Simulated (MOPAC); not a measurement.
**C2H4NOSi (SMILES C[SiH]N=C=O): PM3**

What is the vertical ionisation energy of C2H4NOSi at PM3? 

Program for the calculation: MOPAC 23.2.5.

18 further runs of the same task are left out: 18 set aside as unsound or not needed.

## 1. The system as given

C2H4NOSi has 9 atoms, charge 0, and is taken as a doublet. SMILES: `C[SiH]N=C=O`. The shape was relaxed beforehand at PM3. This is one conformer, not always the lowest.

Bond lengths: C1–Si2 1.842 Å, Si2–N3 1.732 Å, N3–C4 1.236 Å, C4–O5 1.188 Å, C1–H6 1.097 Å, C1–H7 1.096 Å, C1–H8 1.097 Å, Si2–H9 1.495 Å. Some angles: C1–Si2–N3 112.3°, Si2–N3–C4 139.9°, N3–C4–O5 172.0°, C1–Si2–H9 114.4°, N3–Si2–H9 113.3°, Si2–C1–H6 112.6°, Si2–C1–H7 112.1°, Si2–C1–H8 110.4°, H6–C1–H7 107.2°, H6–C1–H8 107.1°.

## 2. The harmonic vibrations at PM3

Contents of job.mop:

```
THERMO UHF DOUBLET FORCE PM3 AUX(PRECISION=6) THREADS=1
C2H4NOSi

C     -0.188614 1     1.099153 1     1.228726 1
Si    -0.001971 1     0.560955 1    -0.522474 1
N      0.089034 1    -1.162063 1    -0.673201 1
C     -0.038964 1    -2.044109 1    -1.529343 1
O     -0.134047 1    -3.000230 1    -2.228659 1
H      0.738869 1     0.988669 1     1.804069 1
H     -0.964209 1     0.530298 1     1.753650 1
H     -0.473449 1     2.157257 1     1.274871 1
H      1.070877 1     1.278816 1    -1.277242 1
```

On the command line:

```console
$ mopac job.mop
```

job.out:

```text
MOPAC v23.2.5
PM3 CALCULATION RESULTS
[...]
           Empirical Formula: C2 H4 N O Si  =     9 atoms
      MOLECULAR POINT GROUP   :   C1
[...]
 DIPOLE           X         Y         Z       TOTAL
 POINT-CHG.    -1.792    -2.488     0.377     3.089
 HYBRID        -0.072     0.739    -0.899     1.166
 SUM           -1.864    -1.749    -0.522     2.609
          GRADIENT NORM =   1.53489
                              **** WARNING ****
[...]
           GRADIENT NORM SHOULD BE LESS THAN ABOUT 1.0 FOR THERMO
[...]
          ZERO POINT ENERGY      35.524 KCAL/MOL
[...]
 FREQUENCY            51.39         C 1 -- Si2         +26.5% (735.8%)      0.0%
[...]
 FREQUENCY            99.47         C 1 -- H 6         +30.4% (555.2%)     12.6%
[...]
 FREQUENCY          2276.85         C 4 -- O 5         +37.6% ( 88.6%)    100.0%
[...]
 FREQUENCY          3103.90         C 1 -- H 6         +63.8% ( 82.2%)     98.8%
[...]
 FREQUENCY          3113.96         C 1 -- H 7         +56.8% ( 77.6%)     98.5%
[...]
 FREQUENCY          3213.62         C 1 -- H 7         +39.0% ( 59.9%)     98.0%
[...]
   TEMP. (K)   PARTITION FUNCTION   H.O.F.    ENTHALPY  HEAT CAPACITY ENTROPY
                                   KCAL/MOL   CAL/MOLE    CAL/K/MOL  CAL/K/MOL
 298.00  VIB.     0.6944D+02                  2548.9862    15.8039    16.9803
         ROT.     0.1137D+06                   888.2803     2.9808    26.1149
         INT.     0.7897D+07                  3437.2665    18.7847    43.0952
         TRA.     0.7730D+27                  1480.4672     4.9680    39.2712
         TOT.                      -28.757    4917.7336    23.7527    82.3664
 200.00  VIB.     0.1622D+02                  1214.5380    11.2928    11.6101
         ROT.     0.6253D+05                   596.1613     2.9808    24.9262
[...]
           FORCE CONSTANT IN CARTESIAN COORDINATES (Millidynes/A)
    ATOM   CHEMICAL       X               Y               Z
   NUMBER   SYMBOL  FORCE CONSTANT  FORCE CONSTANT  FORCE CONSTANT
      1       C        4.926010        7.577525        7.399792
      2      Si        3.860059        5.103000        1.701886
      3       N       10.397011        7.525371        0.757177
      4       C       17.397048        9.639225        1.791463
      5       O       10.149322        5.961060        0.771971
      6       H        1.261858        0.985822        4.463271
      7       H        1.261948        2.591595        2.949366
      8       H        1.163492        4.720659        0.865712
      9       H        0.558669        0.917687        0.999878
[...]
 * JOB ENDED NORMALLY *
[...]
```

Wall time 0.39 s (1 thread of Arm Neoverse N1, shared host).

## 3. The singlet cation: a single-point energy at PM3

Contents of mol.mop:

```
charge=1 disp 1scf singlet pm3 aux(precision=9) threads=1
C2H4NOSi

C     -0.188614 1     1.099153 1     1.228726 1
Si    -0.001971 1     0.560955 1    -0.522474 1
N      0.089034 1    -1.162063 1    -0.673201 1
C     -0.038964 1    -2.044109 1    -1.529343 1
O     -0.134047 1    -3.000230 1    -2.228659 1
H      0.738869 1     0.988669 1     1.804069 1
H     -0.964209 1     0.530298 1     1.753650 1
H     -0.473449 1     2.157257 1     1.274871 1
H      1.070877 1     1.278816 1    -1.277242 1
```

On the command line:

```console
$ mopac mol.mop
```

mol.out:

```text
MOPAC v23.2.5
PM3 CALCULATION RESULTS
[...]
           Empirical Formula: C2 H4 N O Si  =     9 atoms
      MOLECULAR POINT GROUP   :   C1
[...]
     SCF FIELD WAS ACHIEVED
[...]
                              SUM =        144.82432 KCAL/MOL = FINAL HEAT OF FORMATION
          TOTAL ENERGY            =       -819.25865 EV
          ELECTRONIC ENERGY       =      -2389.39712 EV
          CORE-CORE REPULSION     =       1570.13848 EV
          COSMO AREA              =        127.82 SQUARE ANGSTROMS
          COSMO VOLUME            =        115.11 CUBIC ANGSTROMS
          IONIZATION POTENTIAL    =         14.872614 EV
          HOMO LUMO ENERGIES (EV) =        -14.873 -7.354
          NO. OF FILLED LEVELS    =         13
          MOLECULAR WEIGHT        =         86.1452         POINT GROUP:  C1
[...]
                             CARTESIAN COORDINATES
   1    C       -0.188614000     1.099153000     1.228726000
   2   Si       -0.001971000     0.560955000    -0.522474000
   3    N        0.089034000    -1.162063000    -0.673201000
   4    C       -0.038964000    -2.044109000    -1.529343000
   5    O       -0.134047000    -3.000230000    -2.228659000
   6    H        0.738869000     0.988669000     1.804069000
   7    H       -0.964209000     0.530298000     1.753650000
   8    H       -0.473449000     2.157257000     1.274871000
   9    H        1.070877000     1.278816000    -1.277242000
           Empirical Formula: C2 H4 N O Si  =     9 atoms
      MOLECULAR POINT GROUP   :   C1
[...]
              NET ATOMIC CHARGES AND DIPOLE CONTRIBUTIONS
  ATOM NO.   TYPE          CHARGE      No. of ELECS.   s-Pop       p-Pop
    1          C          -0.303450        4.3034     1.15975     3.14370
    2         Si           1.169307        2.8307     1.01669     1.81400
    3          N          -0.315913        5.3159     1.52779     3.78812
    4          C           0.365926        3.6341     1.22511     2.40896
    5          O          -0.123275        6.1233     1.85525     4.26803
    6          H           0.118836        0.8812     0.88116
    7          H           0.086021        0.9140     0.91398
    8          H           0.089035        0.9110     0.91097
    9          H          -0.086487        1.0865     1.08649
 DIPOLE           X         Y         Z       TOTAL
 POINT-CHG.    -0.300     5.730     1.091     5.841
 HYBRID        -0.588    -0.313    -0.444     0.801
 SUM           -0.888     5.417     0.647     5.527
[...]
 * JOB ENDED NORMALLY *
[...]
```

It took 0.04 s on 1 thread of Arm Neoverse N1, shared host.

## 4. Outcome

Level: PM3.

| quantity | value |
| --- | --- |
| run 2, PM3: heat of formation | -28.8 kcal/mol |
| run 2, PM3: lowest harmonic wavenumber | 51 cm⁻¹ |
| run 2, PM3: highest harmonic wavenumber | 3214 cm⁻¹ |
| run 2, PM3: zero-point energy | 148.6 kJ/mol |
| singlet cation: total energy | -30.10720 Eh |
| singlet cation: HOMO energy | -14.87 eV |
| singlet cation: LUMO energy | -7.35 eV |
| singlet cation: HOMO–LUMO gap | 7.52 eV |
| singlet cation: heat of formation | 144.8 kcal/mol |
| vertical ionisation energy (to the singlet cation) | 7.527 eV |

What this shows: The vertical ionisation energy comes to 7.53 eV (726 kJ/mol). Only the singlet of the ionised species was computed; a triplet could lie lower. All 21 modes (run 2, PM3) are real, so the shape is a minimum at this level.
